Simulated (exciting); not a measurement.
SiTe, 2 atoms in the cell. The typed cell holds 2 atoms: a = 3.836 Å, b = 3.745 Å, c = 3.726 Å, α = 89.02°, β = 89.60°, γ = 91.80°. The cell was built by a generator and needn't be a form met in nature. The cell isn't the ideal one: cell strained at random at fixed volume.

* Program: exciting sodium
* Task: density of states
* Functional: PBE
* Dispersion: TS
* Potentials or basis: all-electron LAPW+lo, shipped species files, valence relativity iora*
* rgkmax: 6.8
* k mesh: 5 × 5 × 5
* Occupations: gaussian, width 0.05 eV
* Spin: no spin polarisation
* outputlevel: normal
* DOS window about the Fermi level (Ha): [-0.3, 0.3] Ha
* gmaxvr (cutoff of density and potential): 14 1/bohr
* lmaxapw (and lmaxmat): 10
* lmaxvr: 8
* nempty: 10
* Valence relativity: iora*
* epsengy: 1e-05 Ha
* epspot: 1e-05 Ha
* maxscl: 60
* Muffin-tin radii: Si 2.0, Te 2.3 bohr

Potentials or basis: all-electron LAPW+lo, shipped species files, valence relativity iora*.

Run with:

```sh
$ OMP_NUM_THREADS=1 exciting_smp
```

Hardware: 1 thread of Arm Neoverse V2, with other jobs on the host.

Q: How long does it take, and how much memory?

A: It took 3 min on 1 thread of Arm Neoverse V2, with other jobs on the host, peak memory 0.15 GiB. Counts: scf iterations 15, plane waves 251.
